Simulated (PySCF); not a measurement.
# IRhS (quintet) under other conditions

Aim: change spin, charge, geometry, field or solvent of IRhS (quintet), one at a time, and compare with the base run.

The runs use PySCF 2.14.0; method and basis as typed in the scripts.

4 further runs of the same task are left out: 4 that didn't finish.

**1. The system as given**

IRhS (quintet): 3 atoms, charge 0, spin multiplicity 5.

Bond lengths: Rh1–S2 2.153 Å, Rh1–I3 2.594 Å. Angles: S2–Rh1–I3 143.5°.

Coordinates:

| atom | x (Å) | y (Å) | z (Å) |
| --- | --- | --- | --- |
| Rh1 | 0.0303 | -0.4030 | -0.9843 |
| S2 | -0.0321 | 0.4265 | -2.9701 |
| I3 | -0.0161 | 0.2136 | 1.5354 |

**2. The run that the others are compared with**

The input, input.py:

```python
from pyscf import gto, scf

mol = gto.M(
    atom='Rh 0.0303 -0.403 -0.9843; S -0.0321 0.4265 -2.9701; I -0.0161 0.2136 1.5354',
    basis='sbkjc',
    ecp={'Rh': 'sbkjc', 'S': 'sbkjc', 'I': 'sbkjc'},
    charge=0,
    spin=4,
    verbose=4,
)
mf = scf.UHF(mol)
mf = mf.newton()
mf.kernel()
mf.mulliken_pop()
mf.dip_moment()
print('orbital energies (hartree):', [e[max(0, n-3):n+3].round(4) for e, n in zip(mf.mo_energy, mol.nelec)])
```

Started as:

```sh
> OMP_NUM_THREADS=1 python input.py
```

Its log is not repeated here.

It gives: E(SCF) = -130.270035 Eh, 10 macro-iterations, ⟨S²⟩ = 6.892, μ = 5.36 D.

⟨S²⟩ = 6.89 against 6.00 for a pure state: the determinant is spin-contaminated. No search for the lowest state was made; open d or f shells can end in a higher solution. The quintet is typed in the script; nothing here shows that it is the ground state.

**3. Coordinates × 1.07**

Run 1 changes geometry: coordinates × 1 → coordinates × 1.07.

input.py: that of step 2 with these lines changed.

```diff
@@ -3,3 +3,3 @@
 mol = gto.M(
-    atom='Rh 0.0303 -0.403 -0.9843; S -0.0321 0.4265 -2.9701; I -0.0161 0.2136 1.5354',
+    atom='Rh 0.0324 -0.4312 -1.0532; S -0.0343 0.4564 -3.178; I -0.0172 0.2286 1.6429',
     basis='sbkjc',
```

Started as:

```sh
> OMP_NUM_THREADS=1 python input.py
```

Output:

```text
PySCF version 2.14.0

[INPUT] verbose = 4
[INPUT] num. atoms = 3
[INPUT] num. electrons = 30
[INPUT] charge = 0
[INPUT] spin (= nelec alpha-beta = 2S) = 4
[INPUT] symmetry False subgroup None
[INPUT] Mole.unit = angstrom
[INPUT] Symbol           X                Y                Z      unit          X                Y                Z       unit  Magmom
[INPUT]  1 Rh     0.032400000000  -0.431200000000  -1.053200000000 AA    0.061227126436  -0.814849904912  -1.990259554392 Bohr   0.0
[INPUT]  2 S     -0.034300000000   0.456400000000  -3.178000000000 AA   -0.064817606073   0.862471003251  -6.005549623868 Bohr   0.0
[INPUT]  3 I     -0.017200000000   0.228600000000   1.642900000000 AA   -0.032503289343   0.431991392076   3.104631050048 Bohr   0.0

nuclear repulsion = 50.7187965704501
number of shells = 19
number of NR pGTOs = 93
number of NR cGTOs = 47
basis = sbkjc
ecp = {'Rh': 'sbkjc', 'S': 'sbkjc', 'I': 'sbkjc'}

******** <class 'pyscf.soscf.newton_ah.SecondOrderUHF'> ********
method = SecondOrderUHF
initial guess = minao
damping factor = 0
level_shift factor = 0
DIIS = <class 'pyscf.scf.diis.CDIIS'>
diis_start_cycle = 1
diis_space = 8
diis_damp = 0
SCF conv_tol = 1e-09
SCF conv_tol_grad = None
SCF max_cycles = 50
direct_scf = True
direct_scf_tol = 1e-13
number electrons alpha = 17  beta = 13
******** <class 'pyscf.scf.uhf.UHF'> Newton solver flags ********
SCF tol = 1e-09
conv_tol_grad = None
max. SCF cycles = 50
direct_scf = True
direct_scf_tol = 1e-13
max_cycle_inner = 12
max_stepsize = 0.05
ah_start_tol = 1e+09
ah_level_shift = 0
ah_conv_tol = 1e-12
ah_lindep = 1e-14
ah_start_cycle = 1
ah_max_cycle = 40
ah_grad_trust_region = 2.5
kf_interval = 4
kf_trust_region = 5
canonicalization = True
Set conv_tol_grad to 3.16228e-05
[... the frontier-level lines of each cycle are left out ...]

Initial guess E= -114.899236579647  |g|= 4.14277
macro= 0  E= -121.402635517299  delta_E= -6.5034  |g|= 3.27941  3 KF 15 JK
macro= 1  E= -128.471618783771  delta_E= -7.06898  |g|= 1.33315  3 KF 15 JK
macro= 2  E= -129.880550379468  delta_E= -1.40893  |g|= 0.540685  3 KF 16 JK
macro= 3  E= -130.20470626156  delta_E= -0.324156  |g|= 0.152015  4 KF 20 JK
macro= 4  E= -130.280307916816  delta_E= -0.0756017  |g|= 0.0892366  4 KF 21 JK
macro= 5  E= -130.292891153057  delta_E= -0.0125832  |g|= 0.0259057  3 KF 14 JK
macro= 6  E= -130.29736508045  delta_E= -0.00447393  |g|= 0.000436974  5 KF 32 JK
macro= 7  E= -130.297366001721  delta_E= -9.21271e-07  |g|= 0.00035263  1 KF 8 JK
macro= 8  E= -130.297365489955  delta_E= 5.11766e-07  |g|= 6.90999e-05  2 KF 16 JK
macro= 9  E= -130.297365489955  delta_E= 1.7053e-13  |g|= 1.24923e-05  1 KF 2 JK
Canonicalize SCF orbitals
macro X = 10  E=-130.297365489955  |g|= 1.24923e-05  total 30 KF 170 JK
converged SCF energy = -130.297365489955  <S^2> = 6.9741666  2S+1 = 5.375562
 ** Mulliken pop       alpha | beta **
pop of  0 Rh 4s        0.47501 | 0.46522
pop of  0 Rh 5s        0.52567 | 0.19534
pop of  0 Rh 6s        0.43542 | 0.06711
pop of  0 Rh 7s        0.50860 | 0.52404
pop of  0 Rh 4px       0.56273 | 0.56917
pop of  0 Rh 4py       0.57290 | 0.57543
pop of  0 Rh 4pz       0.57604 | 0.57740
pop of  0 Rh 5px       0.02279 | 0.03260
pop of  0 Rh 5py       0.21699 | 0.07869
pop of  0 Rh 5pz       0.18081 | 0.15553
pop of  0 Rh 6px       0.00284 | 0.00314
pop of  0 Rh 6py       0.09514 | 0.02878
pop of  0 Rh 6pz      -0.01246 | -0.00480
pop of  0 Rh 7px       0.42910 | 0.42316
pop of  0 Rh 7py       0.42231 | 0.41869
pop of  0 Rh 7pz       0.41981 | 0.41662
pop of  0 Rh 4dxy      0.60687 | 0.01307
pop of  0 Rh 4dyz      0.60579 | 0.39556
pop of  0 Rh 4dz^2     0.62063 | 0.16465
pop of  0 Rh 4dxz      0.60224 | 0.01479
pop of  0 Rh 4dx2-y2    0.60167 | 0.49944
pop of  0 Rh 5dxy      0.34859 | 0.00936
pop of  0 Rh 5dyz      0.34642 | 0.27867
pop of  0 Rh 5dz^2     0.34118 | 0.13222
pop of  0 Rh 5dxz      0.34581 | 0.01866
pop of  0 Rh 5dx2-y2    0.35079 | 0.30666
pop of  0 Rh 6dxy      0.04441 | 0.00767
pop of  0 Rh 6dyz      0.06580 | 0.10179
pop of  0 Rh 6dz^2     0.04979 | 0.08071
pop of  0 Rh 6dxz      0.05462 | 0.04140
pop of  0 Rh 6dx2-y2    0.04965 | 0.05986
pop of  1 S 3s        0.80390 | 0.79754
pop of  1 S 4s        0.12604 | 0.16505
pop of  1 S 3px       0.00970 | 0.72672
pop of  1 S 3py       0.74422 | 0.47616
pop of  1 S 3pz       0.69590 | 0.47539
pop of  1 S 4px       0.00078 | 0.21240
pop of  1 S 4py       0.20908 | 0.15791
pop of  1 S 4pz       0.15345 | 0.10184
pop of  2 I 5s        0.84560 | 0.83767
pop of  2 I 6s        0.11691 | 0.13294
pop of  2 I 5px       0.74238 | 0.70334
pop of  2 I 5py       0.76272 | 0.59364
pop of  2 I 5pz       0.72041 | 0.41711
pop of  2 I 6px       0.23431 | 0.24591
pop of  2 I 6py       0.21743 | 0.21217
pop of  2 I 6pz       0.14922 | 0.09358
In total            17.00000 | 13.00000
 ** Mulliken atomic charges   ( Nelec_alpha | Nelec_beta ) **
charge of  0Rh =     -0.11861  (    10.46796      6.65065 )
charge of  1S =      0.14394  (     2.74306      3.11300 )
charge of  2I =     -0.02532  (     3.78898      3.23634 )
Dipole moment(X, Y, Z, Debye): -0.08937,  1.18919, -1.71782
orbital energies (hartree): [array([-0.404 , -0.3922, -0.2166, -0.0676,  0.0526,  0.0626]), array([-0.3876, -0.3766, -0.3266, -0.1314, -0.0142,  0.005 ])]
```

Run time: 2.9 s. Hardware: 1 thread of Arm Neoverse N1, shared host.

Result: E(SCF) = -130.297365 Eh (-0.7437 eV from the base), 10 macro-iterations, ⟨S²⟩ = 6.974, μ = 2.09 D.

⟨S²⟩ = 6.97 against 6.00 for a pure state: the determinant is spin-contaminated.

**4. Coordinates × 3**

Run 2 changes geometry: coordinates × 1 → coordinates × 3.

input.py: that of step 2 with these lines changed.

```diff
@@ -3,3 +3,3 @@
 mol = gto.M(
-    atom='Rh 0.0303 -0.403 -0.9843; S -0.0321 0.4265 -2.9701; I -0.0161 0.2136 1.5354',
+    atom='Rh 0.0909 -1.209 -2.9529; S -0.0963 1.2795 -8.9103; I -0.0483 0.6408 4.6062',
     basis='sbkjc',
```

Started as:

```sh
> OMP_NUM_THREADS=1 python input.py
```

Output:

```text
PySCF version 2.14.0

[INPUT] verbose = 4
[INPUT] num. atoms = 3
[INPUT] num. electrons = 30
[INPUT] charge = 0
[INPUT] spin (= nelec alpha-beta = 2S) = 4
[INPUT] symmetry False subgroup None
[INPUT] Mole.unit = angstrom
[INPUT] Symbol           X                Y                Z      unit          X                Y                Z       unit  Magmom
[INPUT]  1 Rh     0.090900000000  -1.209000000000  -2.952900000000 AA    0.171776104723  -2.284678884599  -5.580172273228 Bohr   0.0
[INPUT]  2 S     -0.096300000000   1.279500000000  -8.910300000000 AA   -0.181980625796   2.417904576381 -16.838026687712 Bohr   0.0
[INPUT]  3 I     -0.048300000000   0.640800000000   4.606200000000 AA   -0.091273771816   1.210936500621   8.704456474972 Bohr   0.0

nuclear repulsion = 18.089814091286
number of shells = 19
number of NR pGTOs = 93
number of NR cGTOs = 47
basis = sbkjc
ecp = {'Rh': 'sbkjc', 'S': 'sbkjc', 'I': 'sbkjc'}

******** <class 'pyscf.soscf.newton_ah.SecondOrderUHF'> ********
method = SecondOrderUHF
initial guess = minao
damping factor = 0
level_shift factor = 0
DIIS = <class 'pyscf.scf.diis.CDIIS'>
diis_start_cycle = 1
diis_space = 8
diis_damp = 0
SCF conv_tol = 1e-09
SCF conv_tol_grad = None
SCF max_cycles = 50
direct_scf = True
direct_scf_tol = 1e-13
number electrons alpha = 17  beta = 13
******** <class 'pyscf.scf.uhf.UHF'> Newton solver flags ********
SCF tol = 1e-09
conv_tol_grad = None
max. SCF cycles = 50
direct_scf = True
direct_scf_tol = 1e-13
max_cycle_inner = 12
max_stepsize = 0.05
ah_start_tol = 1e+09
ah_level_shift = 0
ah_conv_tol = 1e-12
ah_lindep = 1e-14
ah_start_cycle = 1
ah_max_cycle = 40
ah_grad_trust_region = 2.5
kf_interval = 4
kf_trust_region = 5
canonicalization = True
Set conv_tol_grad to 3.16228e-05

[... the frontier-level lines of each cycle are left out ...]

Initial guess E= -113.061561953801  |g|= 3.9719
macro= 0  E= -117.14154787648  delta_E= -4.07999  |g|= 2.86672  3 KF 15 JK
macro= 1  E= -121.238253226033  delta_E= -4.09671  |g|= 3.15674  2 KF 14 JK
macro= 2  E= -124.428139326629  delta_E= -3.18989  |g|= 2.46281  3 KF 15 JK
macro= 3  E= -128.034357123726  delta_E= -3.60622  |g|= 1.24491  3 KF 15 JK
macro= 4  E= -129.360638060575  delta_E= -1.32628  |g|= 0.596021  3 KF 16 JK
macro= 5  E= -129.913842285825  delta_E= -0.553204  |g|= 0.287875  3 KF 17 JK
macro= 6  E= -130.215487598087  delta_E= -0.301645  |g|= 0.162203  3 KF 18 JK
macro= 7  E= -130.299795063008  delta_E= -0.0843075  |g|= 0.0139563  5 KF 21 JK
macro= 8  E= -130.300044707451  delta_E= -0.000249644  |g|= 0.000110639  3 KF 21 JK
macro= 9  E= -130.300043529582  delta_E= 1.17787e-06  |g|= 0.000232917  2 KF 12 JK
macro= 10  E= -130.300043630186  delta_E= -1.00604e-07  |g|= 5.28485e-05  2 KF 11 JK
macro= 11  E= -130.300043412753  delta_E= 2.17433e-07  |g|= 2.65543e-05  3 KF 19 JK
macro= 12  E= -130.300043467667  delta_E= -5.49135e-08  |g|= 6.04411e-05  1 KF 7 JK
macro= 13  E= -130.300043839561  delta_E= -3.71895e-07  |g|= 0.000148821  1 KF 5 JK
macro= 14  E= -130.300075924784  delta_E= -3.20852e-05  |g|= 0.000630408  2 KF 7 JK
macro= 15  E= -130.325633778377  delta_E= -0.0255579  |g|= 0.0874167  3 KF 19 JK
macro= 16  E= -130.336964187932  delta_E= -0.0113304  |g|= 0.0387386  3 KF 14 JK
macro= 17  E= -130.338902977609  delta_E= -0.00193879  |g|= 0.0306955  2 KF 5 JK
macro= 18  E= -130.338969307672  delta_E= -6.63301e-05  |g|= 1.34566e-05  4 KF 18 JK
macro= 19  E= -130.338969307672  delta_E= 5.68434e-14  |g|= 8.58838e-06  1 KF 2 JK
Canonicalize SCF orbitals
macro X = 20  E=-130.338969307672  |g|= 8.58838e-06  total 53 KF 292 JK
converged SCF energy = -130.338969307672  <S^2> = 7.0014109  2S+1 = 5.3856888
 ** Mulliken pop       alpha | beta **
pop of  0 Rh 4s        0.47053 | 0.45650
pop of  0 Rh 5s        0.37558 | 0.01777
pop of  0 Rh 6s        0.64327 | -0.00403
pop of  0 Rh 7s        0.51052 | 0.52988
pop of  0 Rh 4px       0.55007 | 0.56087
pop of  0 Rh 4py       0.54957 | 0.55561
pop of  0 Rh 4pz       0.54959 | 0.55560
pop of  0 Rh 5px       0.01245 | 0.00985
pop of  0 Rh 5py       0.01322 | 0.01143
pop of  0 Rh 5pz       0.01326 | 0.01146
pop of  0 Rh 6px      -0.00144 | -0.00123
pop of  0 Rh 6py      -0.00148 | -0.00138
pop of  0 Rh 6pz      -0.00128 | -0.00126
pop of  0 Rh 7px       0.43893 | 0.43051
pop of  0 Rh 7py       0.43874 | 0.43437
pop of  0 Rh 7pz       0.43870 | 0.43436
pop of  0 Rh 4dxy      0.55983 | 0.01230
pop of  0 Rh 4dyz      0.54428 | 0.53537
pop of  0 Rh 4dz^2     0.54589 | 0.54203
pop of  0 Rh 4dxz      0.55998 | 0.00303
pop of  0 Rh 4dx2-y2    0.54954 | 0.53701
pop of  0 Rh 5dxy      0.36640 | 0.00816
pop of  0 Rh 5dyz      0.36670 | 0.36284
pop of  0 Rh 5dz^2     0.36684 | 0.36483
pop of  0 Rh 5dxz      0.36639 | 0.00205
pop of  0 Rh 5dx2-y2    0.36712 | 0.35653
pop of  0 Rh 6dxy      0.07377 | 0.00192
pop of  0 Rh 6dyz      0.08902 | 0.09616
pop of  0 Rh 6dz^2     0.08728 | 0.09313
pop of  0 Rh 6dxz      0.07363 | 0.00054
pop of  0 Rh 6dx2-y2    0.08337 | 0.08402
pop of  1 S 3s        0.80837 | 0.80836
pop of  1 S 4s        0.19163 | 0.19163
pop of  1 S 3px       0.00429 | 0.76000
pop of  1 S 3py       0.75786 | 0.04512
pop of  1 S 3pz       0.73145 | 0.68840
pop of  1 S 4px       0.00134 | 0.23468
pop of  1 S 4py       0.23648 | 0.01645
pop of  1 S 4pz       0.26833 | 0.25509
pop of  2 I 5s        0.85124 | 0.84851
pop of  2 I 6s        0.14876 | 0.15149
pop of  2 I 5px       0.76802 | 0.74512
pop of  2 I 5py       0.77085 | 0.67677
pop of  2 I 5pz       0.79590 | 0.06915
pop of  2 I 6px       0.23198 | 0.25436
pop of  2 I 6py       0.22915 | 0.23101
pop of  2 I 6pz       0.20410 | 0.02360
In total            17.00000 | 13.00000
 ** Mulliken atomic charges   ( Nelec_alpha | Nelec_beta ) **
charge of  0Rh =     -0.00051  (    10.00026      7.00025 )
charge of  1S =      0.00051  (     2.99974      2.99975 )
charge of  2I =      0.00000  (     4.00000      3.00000 )
Dipole moment(X, Y, Z, Debye): -0.00228,  0.03023, -0.10709
orbital energies (hartree): [array([-0.4028, -0.397 , -0.2364, -0.0217,  0.0401,  0.0477]), array([-0.3758, -0.3609, -0.3609, -0.0623, -0.0217,  0.0233])]
```

Wall time 3.8 s (1 thread of Arm Neoverse N1, shared host).

Outcome: E(SCF) = -130.338969 Eh (-1.8758 eV from the base), ⟨S²⟩ = 7.001, μ = 0.11 D.

⟨S²⟩ = 7.00 against 6.00 for a pure state: the determinant is spin-contaminated.

**5. Charge +1 (sextet)**

Run 3 changes charge: 0 → 1; spin (2S): 4 → 5.

input.py: that of step 2 with these lines changed.

```diff
@@ -6,4 +6,4 @@
     ecp={'Rh': 'sbkjc', 'S': 'sbkjc', 'I': 'sbkjc'},
-    charge=0,
-    spin=4,
+    charge=1,
+    spin=5,
     verbose=4,
```

Started as:

```sh
> OMP_NUM_THREADS=1 python input.py
```

Output:

```text
PySCF version 2.14.0

[INPUT] verbose = 4
[INPUT] num. atoms = 3
[INPUT] num. electrons = 29
[INPUT] charge = 1
[INPUT] spin (= nelec alpha-beta = 2S) = 5
[INPUT] symmetry False subgroup None
[INPUT] Mole.unit = angstrom
[INPUT] Symbol           X                Y                Z      unit          X                Y                Z       unit  Magmom
[INPUT]  1 Rh     0.030300000000  -0.403000000000  -0.984300000000 AA    0.057258701574  -0.761559628200  -1.860057424409 Bohr   0.0
[INPUT]  2 S     -0.032100000000   0.426500000000  -2.970100000000 AA   -0.060660208599   0.805968192127  -5.612675562571 Bohr   0.0
[INPUT]  3 I     -0.016100000000   0.213600000000   1.535400000000 AA   -0.030424590605   0.403645500207   2.901485491657 Bohr   0.0

nuclear repulsion = 54.2694422738581
number of shells = 19
number of NR pGTOs = 93
number of NR cGTOs = 47
basis = sbkjc
ecp = {'Rh': 'sbkjc', 'S': 'sbkjc', 'I': 'sbkjc'}

******** <class 'pyscf.soscf.newton_ah.SecondOrderUHF'> ********
method = SecondOrderUHF
initial guess = minao
damping factor = 0
level_shift factor = 0
DIIS = <class 'pyscf.scf.diis.CDIIS'>
diis_start_cycle = 1
diis_space = 8
diis_damp = 0
SCF conv_tol = 1e-09
SCF conv_tol_grad = None
SCF max_cycles = 50
direct_scf = True
direct_scf_tol = 1e-13
number electrons alpha = 17  beta = 12
******** <class 'pyscf.scf.uhf.UHF'> Newton solver flags ********
SCF tol = 1e-09
conv_tol_grad = None
max. SCF cycles = 50
direct_scf = True
direct_scf_tol = 1e-13
max_cycle_inner = 12
max_stepsize = 0.05
ah_start_tol = 1e+09
ah_level_shift = 0
ah_conv_tol = 1e-12
ah_lindep = 1e-14
ah_start_cycle = 1
ah_max_cycle = 40
ah_grad_trust_region = 2.5
kf_interval = 4
kf_trust_region = 5
canonicalization = True
Set conv_tol_grad to 3.16228e-05
[... the frontier-level lines of each cycle are left out ...]

Initial guess E= -114.424017592741  |g|= 4.23166
macro= 0  E= -121.154203474815  delta_E= -6.73019  |g|= 3.34662  3 KF 15 JK
macro= 1  E= -127.942242396694  delta_E= -6.78804  |g|= 1.58672  3 KF 15 JK
macro= 2  E= -129.425656524513  delta_E= -1.48341  |g|= 0.642012  3 KF 15 JK
macro= 3  E= -129.867681263561  delta_E= -0.442025  |g|= 0.177754  3 KF 18 JK
macro= 4  E= -129.977263084441  delta_E= -0.109582  |g|= 0.0536652  4 KF 21 JK
macro= 5  E= -129.989583784874  delta_E= -0.0123207  |g|= 0.011533  4 KF 24 JK
macro= 6  E= -129.990371453774  delta_E= -0.000787669  |g|= 0.010668  3 KF 15 JK
macro= 7  E= -129.99154109123  delta_E= -0.00116964  |g|= 0.0138517  3 KF 12 JK
macro= 8  E= -129.991872830012  delta_E= -0.000331739  |g|= 6.37265e-05  5 KF 33 JK
macro= 9  E= -129.991872830212  delta_E= -1.99748e-10  |g|= 1.28437e-05  1 KF 3 JK
Canonicalize SCF orbitals
macro X = 10  E=-129.991872830212  |g|= 1.28437e-05  total 33 KF 182 JK
converged SCF energy = -129.991872830212  <S^2> = 9.7533916  2S+1 = 6.3256277
 ** Mulliken pop       alpha | beta **
pop of  0 Rh 4s        0.47570 | 0.46398
pop of  0 Rh 5s        0.56801 | 0.18735
pop of  0 Rh 6s        0.40205 | 0.00850
pop of  0 Rh 7s        0.50737 | 0.52477
pop of  0 Rh 4px       0.55935 | 0.57053
pop of  0 Rh 4py       0.57511 | 0.57129
pop of  0 Rh 4pz       0.57555 | 0.57497
pop of  0 Rh 5px       0.03221 | 0.01913
pop of  0 Rh 5py       0.28512 | 0.05596
pop of  0 Rh 5pz       0.18976 | 0.20161
pop of  0 Rh 6px      -0.00295 | -0.00174
pop of  0 Rh 6py       0.06988 | -0.00305
pop of  0 Rh 6pz      -0.02208 | -0.01549
pop of  0 Rh 7px       0.43218 | 0.42258
pop of  0 Rh 7py       0.42019 | 0.42253
pop of  0 Rh 7pz       0.42012 | 0.42027
pop of  0 Rh 4dxy      0.60117 | 0.00890
pop of  0 Rh 4dyz      0.60005 | 0.08546
pop of  0 Rh 4dz^2     0.60203 | 0.17628
pop of  0 Rh 4dxz      0.58259 | 0.53326
pop of  0 Rh 4dx2-y2    0.59633 | 0.35875
pop of  0 Rh 5dxy      0.35330 | 0.00618
pop of  0 Rh 5dyz      0.34982 | 0.08625
pop of  0 Rh 5dz^2     0.34839 | 0.15290
pop of  0 Rh 5dxz      0.35576 | 0.35479
pop of  0 Rh 5dx2-y2    0.35486 | 0.23037
pop of  0 Rh 6dxy      0.04748 | 0.00337
pop of  0 Rh 6dyz      0.06852 | 0.06617
pop of  0 Rh 6dz^2     0.04972 | 0.05217
pop of  0 Rh 6dxz      0.06646 | 0.08695
pop of  0 Rh 6dx2-y2    0.05070 | 0.04691
pop of  1 S 3s        0.82658 | 0.79263
pop of  1 S 4s        0.16010 | 0.10960
pop of  1 S 3px       0.81359 | 0.02481
pop of  1 S 3py       0.82875 | 0.08418
pop of  1 S 3pz       0.75338 | 0.56255
pop of  1 S 4px       0.15665 | 0.00070
pop of  1 S 4py       0.12371 | 0.00363
pop of  1 S 4pz       0.08480 | 0.04313
pop of  2 I 5s        0.84984 | 0.85258
pop of  2 I 6s        0.10247 | 0.15263
pop of  2 I 5px       0.00935 | 0.82916
pop of  2 I 5py       0.79228 | 0.78879
pop of  2 I 5pz       0.72301 | 0.70302
pop of  2 I 6px       0.00016 | 0.15208
pop of  2 I 6py       0.17446 | 0.16623
pop of  2 I 6pz       0.08612 | 0.06235
In total            17.00000 | 12.00000
 ** Mulliken atomic charges   ( Nelec_alpha | Nelec_beta ) **
charge of  0Rh =     -0.18666  (    10.51474      6.67193 )
charge of  1S =      0.63120  (     3.74757      1.62123 )
charge of  2I =      0.55547  (     2.73769      3.70684 )

WARN: System has nonzero charge 1; the dipole moment is origin-dependent.
Location of origin: [0. 0. 0.]

Dipole moment(X, Y, Z, Debye): -0.21609,  2.87040, -3.39715
orbital energies (hartree): [array([-0.622 , -0.5835, -0.3716, -0.2696, -0.1185, -0.0955]), array([-0.6521, -0.6359, -0.6068, -0.239 , -0.2366, -0.1835])]
```

It took 2.9 s on 1 thread of Arm Neoverse N1, shared host.

Result: E(SCF) = -129.991873 Eh (+7.5692 eV from the base), 10 macro-iterations, ⟨S²⟩ = 9.753.

⟨S²⟩ = 9.75 against 8.75 for a pure state: the determinant is spin-contaminated. The dipole of an ion depends on the origin.

**6. Side by side**

| run | E(SCF) (hartree) | from base (eV) | cycles | gap, α spin (eV) | SCF dipole (D) |
| --- | --- | --- | --- | --- | --- |
| base | -130.270035 | 0 | 10 macro | 2.39 | 5.36 |
| coordinates × 1.07 | -130.297365 | -0.7437 | 10 macro | 4.05 | 2.09 |
| coordinates × 3 | -130.338969 | -1.8758 | 20 macro | 5.84 | 0.11 |
| charge +1 (sextet) | -129.991873 | +7.5692 | 10 macro | 2.78 | n/a |

In words: The largest comparable shift of the SCF energy, -1.876 eV, comes with the run “coordinates × 3”. At the SCF level, going to the sextet with one electron fewer costs 7.57 eV at fixed geometry, which need not be the lowest ionisation. With coordinates × 1.07 the frontier gap moves by over 1.5 eV, which can mean another electronic state rather than the bond length alone. With coordinates × 3 the frontier gap moves by over 1.5 eV, which can mean another electronic state rather than the bond length alone.
